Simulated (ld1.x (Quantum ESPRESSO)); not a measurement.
# In: generating and testing a TM potential, part 2 of 2

Task: generate the file, and judge it by its errors in other configurations, its logarithmic derivatives, its ghosts and its cutoff.

ld1.x (Quantum ESPRESSO) 7.5; PBE, scalar-relativistic. Step numbers count through all parts.

**3. Transferability test**

Input file In.test.in:

```
 &input
   title='In', zed=49., rel=1, dft='PBE', iswitch=2,
   config='[Kr] 4d10 5s2 5p1'
 /
 &test
   file_pseudo='In.UPF', nconf=8,
   configts(1)='4s2 4p6 4d10 5s2 5p1',
   configts(2)='4s2 4p6 4d10 5s2 5p0',
   configts(3)='4s2 4p6 4d10 5s1 5p0',
   configts(4)='4s2 4p6 4d10 5s0 5p0',
   configts(5)='4s2 4p6 4d9 5s2 5p1',
   configts(6)='4s1 4p6 4d10 5s2 5p1',
   configts(7)='4s2 4p6 4d10 5s2 5p1.3',
   configts(8)='4s2 4p6 4d10 5s1 5p2'
 /
```

Run with:

```
$ ld1.x < In.test.in > In.test.out
```

In.test.out, the pseudopotential blocks:

```text
     ---------------------- Testing the pseudopotential ----------------------

     In
     scalar relativistic calculation

     atomic number is 49.00   valence charge is 21.00
     dft =PBE   lsd =0 sic =0 latt =0  beta=0.20 tr2=1.0E-14
     mesh =1241 r(mesh) = 100.30140 xmin = -7.00 dx = 0.01250

     n l     nl             e AE (Ry)        e PS (Ry)    De AE-PS (Ry)
     1 0     4S   1( 2.00)       -8.79479       -8.79479        0.00000
     2 1     4P   1( 6.00)       -5.74245       -5.74254        0.00010
     3 2     4D   1(10.00)       -1.36879       -1.36879        0.00000
     2 0     5S   1( 2.00)       -0.60349       -0.65293        0.04944  !
     3 1     5P   1( 1.00)       -0.18511       -0.18746        0.00236

     eps = 9.3E-15  iter = 19

     Etot =  -11763.278081 Ry,   -5881.639040 Ha, -160047.551690 eV
     Etotps =  -379.195374 Ry,    -189.597687 Ha,   -5159.215886 eV

     Ekin =     134.483504 Ry,      67.241752 Ha,    1829.741288 eV
     Encl =    -798.414015 Ry,    -399.207007 Ha,  -10862.976073 eV
     Ehrt =     321.924669 Ry,     160.962335 Ha,    4380.008261 eV
     Ecxc =     -32.805523 Ry,     -16.402762 Ha,    -446.341883 eV
     Epseu=      -4.384009 Ry,      -2.192004 Ha,     -59.647480 eV

     ---------------------- End of pseudopotential test ----------------------

     ---------------------- Testing the pseudopotential ----------------------

     In
     scalar relativistic calculation

     atomic number is 49.00   valence charge is 21.00
     dft =PBE   lsd =0 sic =0 latt =0  beta=0.20 tr2=1.0E-14
     mesh =1241 r(mesh) = 100.30140 xmin = -7.00 dx = 0.01250

     n l     nl             e AE (Ry)        e PS (Ry)    De AE-PS (Ry)
     1 0     4S   1( 2.00)       -9.34337       -9.34802        0.00464
     2 1     4P   1( 6.00)       -6.29136       -6.29615        0.00479
     3 2     4D   1(10.00)       -1.91631       -1.92146        0.00515  !
     2 0     5S   1( 2.00)       -1.09694       -1.15643        0.05948  !
     3 1     5P   1( 0.00)       -0.61969       -0.62563        0.00594  !

     eps = 4.6E-15  iter = 22

     Etot =  -11762.883901 Ry,   -5881.441951 Ha, -160042.188603 eV
     Etotps =  -378.796951 Ry,    -189.398476 Ha,   -5153.795077 eV
     dEtot_ae =       0.394180 Ry
     dEtot_ps =       0.398422 Ry,   Delta E=      -0.004243 Ry

     Ekin =     134.160413 Ry,      67.080206 Ha,    1825.345406 eV
     Encl =    -786.783836 Ry,    -393.391918 Ha,  -10704.739424 eV
     Ehrt =     310.649646 Ry,     155.324823 Ha,    4226.603757 eV
     Ecxc =     -32.469291 Ry,     -16.234646 Ha,    -441.767216 eV
     Epseu=      -4.353883 Ry,      -2.176942 Ha,     -59.237599 eV

     ---------------------- End of pseudopotential test ----------------------

     ---------------------- Testing the pseudopotential ----------------------

     In
     scalar relativistic calculation

     atomic number is 49.00   valence charge is 21.00
     dft =PBE   lsd =0 sic =0 latt =0  beta=0.20 tr2=1.0E-14
     mesh =1241 r(mesh) = 100.30140 xmin = -7.00 dx = 0.01250

     n l     nl             e AE (Ry)        e PS (Ry)    De AE-PS (Ry)
     1 0     4S   1( 2.00)      -10.12208      -10.15898        0.03690  !
     2 1     4P   1( 6.00)       -7.06995       -7.10532        0.03537  !
     3 2     4D   1(10.00)       -2.68486       -2.71630        0.03144  !
     2 0     5S   1( 1.00)       -1.73982       -1.82555        0.08574  !
     3 1     5P   1( 0.00)       -1.19185       -1.21071        0.01886  !

     eps = 5.0E-15  iter = 16

     Etot =  -11761.470178 Ry,   -5880.735089 Ha, -160022.953921 eV
     Etotps =  -377.310692 Ry,    -188.655346 Ha,   -5133.573487 eV
     dEtot_ae =       1.807903 Ry
     dEtot_ps =       1.884682 Ry,   Delta E=      -0.076779 Ry

     Ekin =     134.213842 Ry,      67.106921 Ha,    1826.072344 eV
     Encl =    -769.943696 Ry,    -384.971848 Ha,  -10475.617656 eV
     Ehrt =     295.050731 Ry,     147.525366 Ha,    4014.369708 eV
     Ecxc =     -31.927225 Ry,     -15.963612 Ha,    -434.392020 eV
     Epseu=      -4.704344 Ry,      -2.352172 Ha,     -64.005863 eV

     ---------------------- End of pseudopotential test ----------------------

     ---------------------- Testing the pseudopotential ----------------------

     In
     scalar relativistic calculation

     atomic number is 49.00   valence charge is 21.00
     dft =PBE   lsd =0 sic =0 latt =0  beta=0.20 tr2=1.0E-14
     mesh =1241 r(mesh) = 100.30140 xmin = -7.00 dx = 0.01250

     n l     nl             e AE (Ry)        e PS (Ry)    De AE-PS (Ry)
     1 0     4S   1( 2.00)      -10.97255      -11.04870        0.07615  !
     2 1     4P   1( 6.00)       -7.91933       -7.99179        0.07246  !
     3 2     4D   1(10.00)       -3.51966       -3.58228        0.06263  !
     2 0     5S   1( 0.00)       -2.43012       -2.54674        0.11662  !
     3 1     5P   1( 0.00)       -1.81351       -1.84888        0.03537  !

     eps = 1.1E-15  iter = 12

     Etot =  -11759.388675 Ry,   -5879.694338 Ha, -159994.633626 eV
     Etotps =  -375.128226 Ry,    -187.564113 Ha,   -5103.879530 eV
     dEtot_ae =       3.889406 Ry
     dEtot_ps =       4.067147 Ry,   Delta E=      -0.177741 Ry

     Ekin =     134.137812 Ry,      67.068906 Ha,    1825.037912 eV
     Encl =    -751.480080 Ry,    -375.740040 Ha,  -10224.407356 eV
     Ehrt =     278.759814 Ry,     139.379907 Ha,    3792.720488 eV
     Ecxc =     -31.362307 Ry,     -15.681154 Ha,    -426.705925 eV
     Epseu=      -5.183466 Ry,      -2.591733 Ha,     -70.524649 eV

     ---------------------- End of pseudopotential test ----------------------

     ---------------------- Testing the pseudopotential ----------------------

     In
     scalar relativistic calculation

     atomic number is 49.00   valence charge is 21.00
     dft =PBE   lsd =0 sic =0 latt =0  beta=0.20 tr2=1.0E-14
     mesh =1241 r(mesh) = 100.30140 xmin = -7.00 dx = 0.01250

     n l     nl             e AE (Ry)        e PS (Ry)    De AE-PS (Ry)
     1 0     4S   1( 2.00)       -9.86194       -9.85360       -0.00834  !
     2 1     4P   1( 6.00)       -6.79141       -6.78473       -0.00668  !
     3 2     4D   1( 9.00)       -2.35305       -2.34791       -0.00513  !
     2 0     5S   1( 2.00)       -1.27855       -1.35209        0.07355  !
     3 1     5P   1( 1.00)       -0.74467       -0.75156        0.00689  !

     eps = 9.8E-15  iter = 19

     Etot =  -11761.432155 Ry,   -5880.716077 Ha, -160022.436583 eV
     Etotps =  -377.351109 Ry,    -188.675554 Ha,   -5134.123388 eV
     dEtot_ae =       1.845926 Ry
     dEtot_ps =       1.844265 Ry,   Delta E=       0.001662 Ry

     Ekin =     131.390243 Ry,      65.695122 Ha,    1787.655330 eV
     Encl =    -775.135105 Ry,    -387.567552 Ha,  -10546.250365 eV
     Ehrt =     301.951087 Ry,     150.975543 Ha,    4108.253822 eV
     Ecxc =     -31.663504 Ry,     -15.831752 Ha,    -430.803920 eV
     Epseu=      -3.893830 Ry,      -1.946915 Ha,     -52.978255 eV

     ---------------------- End of pseudopotential test ----------------------

     ---------------------- Testing the pseudopotential ----------------------

     In
     scalar relativistic calculation

     atomic number is 49.00   valence charge is 21.00
     dft =PBE   lsd =0 sic =0 latt =0  beta=0.20 tr2=1.0E-14
     mesh =1241 r(mesh) = 100.30140 xmin = -7.00 dx = 0.01250

     n l     nl             e AE (Ry)        e PS (Ry)    De AE-PS (Ry)
     1 0     4S   1( 1.00)       -9.99313      -10.00592        0.01278  !
     2 1     4P   1( 6.00)       -6.90892       -6.91295        0.00403
     3 2     4D   1(10.00)       -2.43824       -2.43055       -0.00768  !
     2 0     5S   1( 2.00)       -1.28719       -1.36679        0.07960  !
     3 1     5P   1( 1.00)       -0.74785       -0.75445        0.00660  !

     eps = 7.7E-15  iter = 19

     Etot =  -11753.903445 Ry,   -5876.951723 Ha, -159920.003276 eV
     Etotps =  -369.810217 Ry,    -184.905109 Ha,   -5031.524327 eV
     dEtot_ae =       9.374635 Ry
     dEtot_ps =       9.385157 Ry,   Delta E=      -0.010521 Ry

     Ekin =     139.498137 Ry,      69.749068 Ha,    1897.968837 eV
     Encl =    -771.732211 Ry,    -385.866106 Ha,  -10499.951637 eV
     Ehrt =     300.083428 Ry,     150.041714 Ha,    4082.843033 eV
     Ecxc =     -31.515268 Ry,     -15.757634 Ha,    -428.787067 eV
     Epseu=      -6.144302 Ry,      -3.072151 Ha,     -83.597493 eV

     ---------------------- End of pseudopotential test ----------------------

     ---------------------- Testing the pseudopotential ----------------------

     In
     scalar relativistic calculation

     atomic number is 49.00   valence charge is 21.00
     dft =PBE   lsd =0 sic =0 latt =0  beta=0.20 tr2=1.0E-14
     mesh =1241 r(mesh) = 100.30140 xmin = -7.00 dx = 0.01250

     n l     nl             e AE (Ry)        e PS (Ry)    De AE-PS (Ry)
     1 0     4S   1( 2.00)       -8.66355       -8.66225       -0.00130
     2 1     4P   1( 6.00)       -5.61114       -5.60990       -0.00124
     3 2     4D   1(10.00)       -1.23747       -1.23603       -0.00144
     2 0     5S   1( 2.00)       -0.48053       -0.52771        0.04718  !
     3 1     5P   1( 1.30)       -0.07809       -0.07956        0.00148

     eps = 4.0E-15  iter = 28

     Etot =  -11763.317192 Ry,   -5881.658596 Ha, -160048.083822 eV
     Etotps =  -379.235055 Ry,    -189.617527 Ha,   -5159.755775 eV
     dEtot_ae =      -0.039111 Ry
     dEtot_ps =      -0.039681 Ry,   Delta E=       0.000570 Ry

     Ekin =     134.533234 Ry,      67.266617 Ha,    1830.417894 eV
     Encl =    -801.202379 Ry,    -400.601190 Ha,  -10900.913699 eV
     Ehrt =     324.711494 Ry,     162.355747 Ha,    4417.924939 eV
     Ecxc =     -32.884515 Ry,     -16.442258 Ha,    -447.416626 eV
     Epseu=      -4.392888 Ry,      -2.196444 Ha,     -59.768282 eV

     ---------------------- End of pseudopotential test ----------------------

     ---------------------- Testing the pseudopotential ----------------------

     In
     scalar relativistic calculation

     atomic number is 49.00   valence charge is 21.00
     dft =PBE   lsd =0 sic =0 latt =0  beta=0.20 tr2=1.0E-14
     mesh =1241 r(mesh) = 100.30140 xmin = -7.00 dx = 0.01250

     n l     nl             e AE (Ry)        e PS (Ry)    De AE-PS (Ry)
     1 0     4S   1( 2.00)       -8.91845       -8.94037        0.02191  !
     2 1     4P   1( 6.00)       -5.86606       -5.88696        0.02089  !
     3 2     4D   1(10.00)       -1.48767       -1.50474        0.01707  !
     2 0     5S   1( 1.00)       -0.67620       -0.73660        0.06040  !
     3 1     5P   1( 2.00)       -0.23658       -0.24380        0.00722  !

     eps = 4.8E-15  iter = 19

     Etot =  -11762.848787 Ry,   -5881.424393 Ha, -160041.710847 eV
     Etotps =  -378.715830 Ry,    -189.357915 Ha,   -5152.691361 eV
     dEtot_ae =       0.429294 Ry
     dEtot_ps =       0.479544 Ry,   Delta E=      -0.050250 Ry

     Ekin =     135.012705 Ry,      67.506352 Ha,    1836.941426 eV
     Encl =    -795.521791 Ry,    -397.760896 Ha,  -10823.625363 eV
     Ehrt =     319.150093 Ry,     159.575046 Ha,    4342.258223 eV
     Ecxc =     -32.676863 Ry,     -16.338432 Ha,    -444.591373 eV
     Epseu=      -4.679973 Ry,      -2.339986 Ha,     -63.674274 eV

     ---------------------- End of pseudopotential test ----------------------
```

Energies count from the reference configuration 4s2 4p6 4d10 5s2 5p1; the error is all-electron less pseudo. The frozen-core shift comes from a second all-electron run, not shown, with the core orbitals held at their reference shape; it is that run's ΔE less the relaxed one.

| valence configuration | charge | ΔE all-electron (eV) | error AE − PS (meV) | frozen-core shift (meV) |
| --- | --- | --- | --- | --- |
| 4s2 4p6 4d10 5s2 5p0 | +1 | 5.363 | -58 | +1.2 |
| 4s2 4p6 4d10 5s1 5p0 | +2 | 24.598 | -1045 | +4.1 |
| 4s2 4p6 4d10 5s0 5p0 | +3 | 52.918 | -2418 | +8.1 |
| 4s2 4p6 4d9 5s2 5p1 | +1 | 25.115 | +23 | -3.8 |
| 4s1 4p6 4d10 5s2 5p1 | +1 | 127.548 | -143 | +35 |
| 4s2 4p6 4d10 5s2 5p1.3 | -0.3 | -0.532 | +7.8 | 0.0 |
| 4s2 4p6 4d10 5s1 5p2 | 0 | 5.841 | -684 | +0.7 |

**4. Logarithmic derivatives**

Taken from the files of the generation run. The phase is arctan(r·u′/u) with u = r·R, unwrapped, with energies in Ry. A pole is an energy at which the radial function vanishes at the test radius. The pseudo phase is shifted by a multiple of π to meet the all-electron one at the reference energy. Levels narrower than the energy grid can be missing from the poles. The last column is the largest difference on the grid between −1 and +1 Ry.

```tsv
channel	radius (bohr)	reference (Ry)	poles AE	poles PS	window around the reference with phases within 0.05 rad (Ry)	largest difference near zero (rad)
s	1.99	-8.79	-8.73, 4.56	-8.73, 3.51	below -1.5	0.263
p	1.99	-5.74	-5.60	-5.60	below 1.1	0.046
d	1.99	-1.37	-0.83	-0.83	below 3.1	0.004
```

Phases (rad) along the scan:

```tsv
E (Ry)	s AE	s PS	d AE	d PS
-11.00	1.397	1.397	1.417	1.417
-10.52	1.390	1.390	1.414	1.414
-10.04	1.380	1.380	1.410	1.410
-9.56	1.363	1.362	1.405	1.405
-9.08	1.292	1.292	1.401	1.401
-8.60	-1.672	-1.672	1.396	1.396
-8.12	-1.736	-1.736	1.390	1.390
-7.64	-1.756	-1.756	1.384	1.384
-7.16	-1.770	-1.770	1.377	1.377
-6.68	-1.782	-1.782	1.369	1.369
-6.20	-1.795	-1.795	1.361	1.361
-5.72	-1.809	-1.809	1.350	1.350
-5.24	-1.825	-1.825	1.338	1.338
-4.76	-1.843	-1.844	1.323	1.323
-4.28	-1.865	-1.867	1.304	1.304
-3.80	-1.892	-1.895	1.279	1.279
-3.32	-1.926	-1.931	1.243	1.243
-2.84	-1.971	-1.979	1.183	1.183
-2.36	-2.033	-2.047	1.058	1.058
-1.88	-2.125	-2.151	0.596	0.597
-1.40	-2.270	-2.324	-1.085	-1.085
-0.92	-2.523	-2.643	-1.537	-1.536
-0.44	-2.970	-3.204	-1.669	-1.668
0.04	-3.561	-3.808	-1.742	-1.740
0.52	-4.008	-4.177	-1.799	-1.797
1.00	-4.260	-4.375	-1.855	-1.851
1.48	-4.406	-4.492	-1.918	-1.912
1.96	-4.499	-4.570	-2.000	-1.989
2.44	-4.563	-4.626	-2.117	-2.098
2.92	-4.610	-4.669	-2.305	-2.267
3.40	-4.647	-4.705	-2.635	-2.556
3.88	-4.677	-4.737	-3.176	-3.041
4.36	-4.703	-4.766	-3.737	-3.610
4.84	-4.725	-4.796	-4.091	-4.007
```

**5. Plane-wave convergence, by spherical Bessel functions**

This step uses the generator's waves and projectors in a separate script. Basis: spherical Bessel functions vanishing at 20 bohr, q² up to the cutoff; potential fixed at the reference.

All-electron valence levels (Ry): 4s -8.7948, 5s -0.6035, 4d -1.3688, 4p -5.7424, 5p -0.1851. The lowest levels of each channel (Ry) by cutoff; the last column sums, over occupied levels, occupation times the distance from the level at 400 Ry. A positive value at high cutoff is not a bound level.

```tsv
cutoff (Ry)	s #1	s #2	d #1	p #1	p #2	f #1	Σ f·Δε (mRy)
8	-8.0742	-0.4921	0.0168	-2.9174	-0.0642	0.0989	32691.8
25	-8.5475	-0.6463	-0.7795	-5.5503	-0.1739	0.0989	7566.7
50	-8.7762	-0.6522	-1.3541	-5.6456	-0.1834	0.0989	770.1
100	-8.7916	-0.6527	-1.3687	-5.7265	-0.1868	0.0989	103.5
180	-8.7947	-0.6528	-1.3688	-5.7392	-0.1873	0.0989	19.9
230	-8.7948	-0.6529	-1.3688	-5.7409	-0.1874	0.0989	8.7
400	-8.7948	-0.6529	-1.3688	-5.7424	-0.1875	0.0989	0.0
```

The sum stays within 10 mRy from 230 Ry and within 1 mRy only somewhere over 300 Ry. The sum leaves out empty levels, which can need more. Ghost test: no level below the all-electron spectrum of its channel (s, d, p, f tested).

**6. What came out**

The summary covers parts 1 to 2.

```
                                                quantity                                value
               cutoffs for 10 and 1 mRy, occupied levels               230 Ry and over 300 Ry
                                            bound ghosts                           none found
                       largest miss of a reference level                         673 meV (5s)
                            largest test error (AE − PS)  -2418 meV, for 4s2 4p6 4d10 5s0 5p0
largest phase difference near zero energy, channels read                            0.263 rad
```

What this shows: Already in the reference configuration the 5s level is off by 673 meV; it has no partial wave or projector of its own. The worst unpolarised test, 4s2 4p6 4d10 5s0 5p0, is off by 2418 meV on 52.9 eV; by total energies transferability rates as poor. That test lies far up in energy; among those under 40 eV, nearer to bonding, the largest error is 1045 meV. Freezing the core alone would shift it much less, so the error comes from the pseudisation. The potential is very hard: the looser tolerance needs 230 Ry. The tighter tolerance needs over 300 Ry, and converged work needs a cutoff nearer that. The slowest occupied level is 4p: taken alone it needs 300 Ry to come within 1 mRy, against 120 Ry for 4s. The Bessel-basis test finds no level below the valence levels. Near zero energy the largest phase difference among the channels read is 0.26 rad, in the s channel. All of this concerns the isolated atom, not yet a solid.

Cost: the calculation behind this took 3.5 s of wall time on one thread (processor not recorded).
